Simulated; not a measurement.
# CdCuF4: one geometry, two states

An SCF can end in more than one state. 

All numbers below are computed with an electronic-structure code (DFT, PBE, with U_eff = 3.43 eV on Cu d, plane waves, PAW).

## 1. The structure

Cell: a = 5.350 Å, b = 5.413 Å, c = 6.445 Å, α = 64.90°, β = 67.27°, γ = 90.93°. First neighbours, in Å of the first eight atoms: Cu1: 8 F at 2.18 to 2.48; Cd2: 8 F at 2.23 to 2.45; Cd3: 4 F at 1.70 to 2.10; Cu4: 4 F at 1.81 to 2.01; F5: 2 Cd at 1.70 to 2.26; F6: 2 Cu at 1.81 to 2.18, 1 Cd at 2.45; F7: 2 Cd at 1.87 to 2.39, 1 Cu at 2.48; F8: 2 Cu at 1.84 to 2.42, 1 Cd at 2.36.

Coordinates:

```xyz
12
Lattice="-0.0435 5.3493 0.0718 5.4132 -0.0435 -0.0364 2.7201 2.5833 -5.2413" Properties=species:S:1:pos:R:3 pbc="T T T"
Cu    2.7831    2.6840   -2.5825
Cd    5.3811    5.2363   -2.6832
Cd    2.8996    5.3219   -5.1166
Cu    5.3268    2.5309   -5.1910
F     3.6324    6.1224   -3.8128
F     4.3687    3.3801   -3.9143
F     7.1192    4.3399   -4.0638
F     6.3225    7.0709   -3.8331
F     3.7085    4.3459   -1.2344
F     4.5289    1.6408   -1.3677
F     1.6808    0.9228   -1.3469
F     1.0512    3.6868   -1.5311
```

The states: A, Cu1 up, Cu4 up (collinear spin); B, Cu1 down, Cu4 up (collinear spin). Each run reads its own saved solution as saved_state.

## 2. Run from state A

File input.yaml:

```yaml
crystal:
  lattice:
    - [-0.043537, 5.349274, 0.071818]
    - [5.413188, -0.043537, -0.0364]
    - [2.720078, 2.583314, -5.241329]
  atoms:
    - { symbol: Cu, position: [0.265125, 0.267786, 0.494495], spin: 1.0 }
    - { symbol: Cd, position: [0.735297, 0.740259, 0.516865], spin: 0.0 }
    - { symbol: Cd, position: [0.520535, 0.045884, 0.983018], spin: 0.0 }
    - { symbol: Cu, position: [0.000441, 0.488076, 0.98702], spin: 1.0 }
    - { symbol: F, position: [0.791515, 0.307475, 0.736158], spin: 0.0 }
    - { symbol: F, position: [0.274395, 0.433614, 0.74756], spin: 0.0 }
    - { symbol: F, position: [0.44461, 0.929322, 0.774976], spin: 0.0 }
    - { symbol: F, position: [0.971492, 0.804437, 0.739048], spin: 0.0 }
    - { symbol: F, position: [0.700605, 0.569535, 0.241156], spin: 0.0 }
    - { symbol: F, position: [0.187613, 0.708216, 0.258595], spin: 0.0 }
    - { symbol: F, position: [0.050175, 0.18206, 0.256401], spin: 0.0 }
    - { symbol: F, position: [0.54509, 0.048201, 0.299248], spin: 0.0 }
kpoints:
  mp_grid: { grid: [4, 4, 4], shift: [0.5, 0.5, 0.0] }
magnetization:
  spin_polarized: true
scf:
  occupations: { method: fermi_dirac }
  lower_state_search: "off"
  max_iter: 200
hamiltonian:
  pseudopotentials: { kind: paw }
  xc: pbe
  hubbard:
    projectors: all-electron-ortho-atomic
    sites: [{ species: Cu, l: d, u_eff: 3.43 }]
basis:
  ecutwfc: 420
  fft_grid_basis: typed
output:
  forces: true
  stress: true
  eigenvalues: true
  populations: true
  elf: true
  write_potential: true
  volumetric_format: npy
  dos:
    e_range: [-12, 8]
    de: 0.05
    projected: { site_lists: { Cd: [Cd], Cu: [Cu], F: [F] } }
  write_density: true
checkpoint:
  read: saved_state
```

Run with:

```
dft run input.yaml --threads 2 --pin off --max-ram 5120MiB --backend cpu --events-out ev --progress --plain --runs-dir out
```

The log of the run (excerpt; [...] marks lines left out):

```text
Warning: checkpoint.read: basis.xc_grid differs: saved 1, current 2 (points along each axis for each point of the dense box; where the key is left out runs that use forces, runs that use the stress, dielectric runs by a finite field, finite-displacement phonons, runs of [...]
Warning: RAYON_NUM_THREADS=2 ignored (pool sized by the plan → 2); use --threads N
Cu: projections on atomic orbitals take those of the free atom [Ne] 3s2 3p6 3d10 4s1, of charge +0.00 (hamiltonian.pseudopotentials.projection_atoms); the dataset's partial waves leave at most 2.0e-6 of an orbital's norm unspanned inside its sphere
Cd: projections on atomic orbitals take those of the free atom [Ar 3d10] 4s2 4p6 4d10 5s2, of charge +0.00 (hamiltonian.pseudopotentials.projection_atoms); the dataset's partial waves leave at most 1.3e-5 of an orbital's norm unspanned inside its sphere
F: projections on atomic orbitals take those of the free atom [He] 2s2 2p5, of charge +0.00 (hamiltonian.pseudopotentials.projection_atoms); the dataset's partial waves leave at most 1.6e-8 of an orbital's norm unspanned inside its sphere
[...]
Pseudopotentials: kind: paw
Pseudopotential: Cu, paw, valence charge 19, recommended cutoff 420 eV (normal), Cu.paw
Pseudopotential: Cd, paw, valence charge 20, recommended cutoff 420 eV (normal), Cd.paw
Pseudopotential: F, paw, valence charge 7, recommended cutoff 420 eV (normal), F.paw
Functional definition: PBE
[...]
Crystal: 12 atoms, lattice volume = 152.240 Å³
[...]
SCF converged after 19 iterations
Magnetization: 1.7529 μB (67.8764 up, 66.1236 down)
Absolute magnetization: 1.8250 μB (∫|ρ↑−ρ↓|, with the PAW one-centre terms)
Spin contamination: 0.0660 ħ² per cell (⟨S²⟩ above its minimum at these occupations)
[...]
Free energy (F): -36220.271794 eV
[...]
E sigma→0 (E₀):  -36220.205408 eV
Entropy (-TS):   -0.132771 eV (-11.064 meV/atom)
Fermi energy:    6.399580 eV
[...]
--- Forces (eV/Å), atoms counted from 1 ---
  atom   1  Cu     0.00829618     0.08925183     0.26502832
  atom   2  Cd     0.39075588     0.34510381     0.69383657
  atom   3  Cd    -3.16373779    -3.87272353   -11.75161548
  atom   4  Cu     1.13692985    -0.31611205    -2.31993669
  atom   5  F      5.42873733     6.02816820     9.21365879
  atom   6  F     -1.34514086     0.92538017     1.34428688
  atom   7  F     -3.25800334    -2.60759248     3.28905539
  atom   8  F      0.66807272    -0.62684303     0.62077967
[...]
--- Stress (GPa, compression-positive) ---
        9.027470       8.375401       4.132014
        8.375406      10.029002       4.578155
        4.132022       4.578156      19.795869
  P = ⅓ Tr σ = 12.9508 GPa (129.508 kbar)
--- Band table (eV; the first three rows and the last of 64) ---
[...]
Occupation matrices written to <dir>
--- Löwdin populations: 12 sites ---
  site symbol       q [e]    m [muB]
     0     Cu     17.8572     0.5118
     1     Cd     18.4367     0.0026
     2     Cd     18.3078     0.0414
     3     Cu     17.6875     0.6889
     4      F      7.6516     0.0231
     5      F      7.6282     0.1062
     6      F      7.6605     0.0414
     7      F      7.6396     0.0932
     8      F      7.6561     0.0734
     9      F      7.6424     0.0488
    10      F      7.6497     0.0795
    11      F      7.6547     0.0306
  spilling = 0.003941 (of n_electrons = 134.000000)
```

Run time: 1.8 min. Hardware: 2 threads of Arm Neoverse V1, shared host; peak memory 0.93 GiB.

## 3. What state A looks like

States per cell by energy window, from dos.tsv and pdos.tsv (tetrahedra; eV from the Fermi level):

```
from    to  total    up  down  Cd d  Cu d    F p
-8.0  -7.0   6.01  3.00  3.00  3.99  0.04   1.86
-7.0  -6.0  12.68  6.67  6.00  9.86  0.62   2.06
-6.0  -5.0   4.53  2.59  1.94  0.81  1.11   2.35
-5.0  -4.0   9.66  4.97  4.70  0.96  2.03   6.17
-4.0  -3.0  15.28  7.91  7.38  1.14  3.89   9.75
-3.0  -2.0  17.75  8.93  8.83  0.89  5.79  10.72
-2.0  -1.0  15.11  6.94  8.16  0.46  4.44  10.03
-1.0   0.0   2.95  1.97  0.98  0.55  0.50   1.82
 0.0   1.0   1.03  0.01  1.02  0.07  0.69   0.26
 1.0   2.0   1.00  0.00  1.00  0.00  0.69   0.27
 2.0   3.0   0.08  0.04  0.03  0.00  0.00   0.01
 3.0   4.0   0.59  0.31  0.28  0.00  0.00   0.07
 4.0   5.0   1.31  0.64  0.67  0.01  0.01   0.21
```

By element, from the tables in the log (a charge is positive for electrons lost): Löwdin charges also hold the electrons that the projection spills.

```csv
element,atoms,Löwdin charge (e),"sphere moment, size (μB)"
Cu,2,+1.14 to +1.31,0.52 to 0.72
Cd,2,+1.56 to +1.69,0.00 to 0.04
F,8,-0.66 to -0.63,0.02 to 0.08
```

Löwdin charges rest on a small set of atomic orbitals that misses 0.4 % of the electrons, so they need not add up to the cell's charge and can differ from Bader's even in sign.

Occupation eigenvalues of the Hubbard shells:

```
atom  shell  spin               eigenvalues
 Cu1      d    up  1.00 1.00 1.00 1.00 1.00
 Cu1      d  down  0.49 0.99 1.00 1.00 1.00
 Cu4      d    up  0.98 0.99 0.99 1.00 1.00
 Cu4      d  down  0.29 0.98 0.99 0.99 1.00
```

The main site moments: Cu1 up, Cu4 up.

## 4. State B: the run

File input.yaml:

```yaml
crystal:
  lattice:
    - [-0.043537, 5.349274, 0.071818]
    - [5.413188, -0.043537, -0.0364]
    - [2.720078, 2.583314, -5.241329]
  atoms:
    - { symbol: Cu, position: [0.265125, 0.267786, 0.494495] }
    - { symbol: Cd, position: [0.735297, 0.740259, 0.516865] }
    - { symbol: Cd, position: [0.520535, 0.045884, 0.983018] }
    - { symbol: Cu, position: [0.000441, 0.488076, 0.98702] }
    - { symbol: F, position: [0.791515, 0.307475, 0.736158] }
    - { symbol: F, position: [0.274395, 0.433614, 0.74756] }
    - { symbol: F, position: [0.44461, 0.929322, 0.774976] }
    - { symbol: F, position: [0.971492, 0.804437, 0.739048] }
    - { symbol: F, position: [0.700605, 0.569535, 0.241156] }
    - { symbol: F, position: [0.187613, 0.708216, 0.258595] }
    - { symbol: F, position: [0.050175, 0.18206, 0.256401] }
    - { symbol: F, position: [0.54509, 0.048201, 0.299248] }
kpoints:
  mp_grid: { grid: [4, 4, 4], shift: [0.5, 0.5, 0.0] }
magnetization:
  spin_polarized: true
scf:
  occupations: { method: fermi_dirac }
  lower_state_search: "off"
  max_iter: 200
hamiltonian:
  pseudopotentials: { kind: paw }
  xc: pbe
  hubbard:
    projectors: all-electron-ortho-atomic
    sites: [{ species: Cu, l: d, u_eff: 3.43 }]
basis:
  ecutwfc: 420
  fft_grid_basis: typed
output:
  forces: true
  stress: true
  eigenvalues: true
  populations: true
  elf: true
  write_potential: true
  volumetric_format: npy
  dos:
    e_range: [-12, 8]
    de: 0.05
    projected: { site_lists: { Cd: [Cd], Cu: [Cu], F: [F] } }
  write_density: true
checkpoint:
  read: saved_state
```

Run with:

```
dft run input.yaml --threads 2 --pin off --max-ram 5120MiB --backend cpu --events-out ev --progress --plain --runs-dir out
```

The log of the run (excerpt; [...] marks lines left out):

```text
Warning: checkpoint.read: basis.xc_grid differs: saved 1, current 2 (points along each axis for each point of the dense box; where the key is left out runs that use forces, runs that use the stress, dielectric runs by a finite field, finite-displacement phonons, runs of [...]
Warning: RAYON_NUM_THREADS=2 ignored (pool sized by the plan → 2); use --threads N
Cu: projections on atomic orbitals take those of the free atom [Ne] 3s2 3p6 3d10 4s1, of charge +0.00 (hamiltonian.pseudopotentials.projection_atoms); the dataset's partial waves leave at most 2.0e-6 of an orbital's norm unspanned inside its sphere
Cd: projections on atomic orbitals take those of the free atom [Ar 3d10] 4s2 4p6 4d10 5s2, of charge +0.00 (hamiltonian.pseudopotentials.projection_atoms); the dataset's partial waves leave at most 1.3e-5 of an orbital's norm unspanned inside its sphere
[...]
  atom   3  Cd    -3.15314214    -3.86011718   -11.76912676
  atom   4  Cu     1.15727881    -0.30602412    -2.31578332
  atom   5  F      5.44788974     6.04088165     9.24299144
  atom   6  F     -1.36285912     0.85836143     1.32658032
  atom   7  F     -3.28627671    -2.61982508     3.30386775
  atom   8  F      0.63121272    -0.59659275     0.58201207
[...]
--- Stress (GPa, compression-positive) ---
        9.033860       8.481113       4.178410
        8.481102      10.016823       4.686474
        4.178414       4.686461      19.729485
  P = ⅓ Tr σ = 12.9267 GPa (129.267 kbar)
--- Band table (eV; the first three rows and the last of 64) ---
[...]
Occupation matrices written to <dir>
--- Löwdin populations: 12 sites ---
  site symbol       q [e]    m [muB]
     0     Cu     17.8612    -0.4993
     1     Cd     18.4369     0.0008
     2     Cd     18.3112    -0.0362
     3     Cu     17.6839     0.6775
     4      F      7.6530    -0.0180
     5      F      7.6239     0.0394
     6      F      7.6628    -0.0339
     7      F      7.6377     0.0749
     8      F      7.6548     0.0553
     9      F      7.6435    -0.0418
    10      F      7.6453     0.0519
    11      F      7.6579    -0.0209
  spilling = 0.003938 (of n_electrons = 134.000000)
```

Wall time 2 min (2 threads of Arm Neoverse V1, shared host); peak memory 0.94 GiB.

## 5. State B: levels and charges

States per cell by energy window, from dos.tsv and pdos.tsv (tetrahedra; eV from the Fermi level):

```csv
from,to,total,up,down,Cd d,Cu d,F p
-8.0,-7.0,6.00,3.00,3.00,3.98,0.04,1.88
-7.0,-6.0,12.73,6.75,6.00,9.88,0.64,2.09
-6.0,-5.0,4.52,2.36,2.17,0.78,1.16,2.34
-5.0,-4.0,10.18,4.86,5.32,1.01,2.13,6.50
-4.0,-3.0,15.27,7.13,8.12,1.15,3.88,9.71
-3.0,-2.0,18.18,9.39,8.80,0.89,5.89,11.08
-2.0,-1.0,14.15,6.56,7.58,0.43,4.15,9.40
-1.0,0.0,2.89,1.91,0.99,0.56,0.50,1.76
0.0,1.0,1.05,1.03,0.01,0.06,0.71,0.27
1.0,2.0,1.00,0.00,1.00,0.00,0.69,0.27
2.0,3.0,0.09,0.04,0.04,0.00,0.00,0.01
3.0,4.0,0.62,0.31,0.31,0.00,0.00,0.08
4.0,5.0,1.29,0.65,0.64,0.01,0.01,0.21
```

Gathered by element (positive charge: electrons given up): Löwdin charges also hold the electrons that the projection spills.

| element | atoms | Löwdin charge (e) | sphere moment, size (μB) |
| --- | --- | --- | --- |
| Cu | 2 | +1.14 to +1.32 | 0.50 to 0.71 |
| Cd | 2 | +1.56 to +1.69 | 0.00 to 0.04 |
| F | 8 | -0.66 to -0.62 | 0.01 to 0.06 |

Löwdin charges rest on a small set of atomic orbitals that misses 0.4 % of the electrons, so they need not add up to the cell's charge and can differ from Bader's even in sign.

Eigenvalues of the corrected shells' occupation matrices:

```
atom  shell  spin               eigenvalues
 Cu1      d    up  0.49 0.99 1.00 1.00 1.00
 Cu1      d  down  0.99 1.00 1.00 1.00 1.00
 Cu4      d    up  0.98 0.98 0.99 1.00 1.00
 Cu4      d  down  0.29 0.98 0.99 1.00 1.00
```

The main site moments: Cu1 down, Cu4 up.

## 6. Results

| state | free energy (meV/atom) | largest site moment (μB) | size of the net moment (μB/cell) | gap (eV) | pressure (GPa) | largest force (eV/Å) | SCF cycles |
| --- | --- | --- | --- | --- | --- | --- | --- |
| A | 1.1 | 0.72 | 1.75 | metal | 13.0 | 12.77 | 19 |
| B | 0.0 | 0.71 | 0.25 | metal | 12.9 | 12.78 | 17 |

What this shows: State B wins by 1.1 meV per atom over A. The atoms are far from rest (forces to 12.8 eV/Å), so order and character hold for this geometry alone. Every run converged, so convergence alone does not show that a state is the lowest.

Caveats: the k mesh is coarse for a cell without a gap; atoms or cell far from equilibrium.
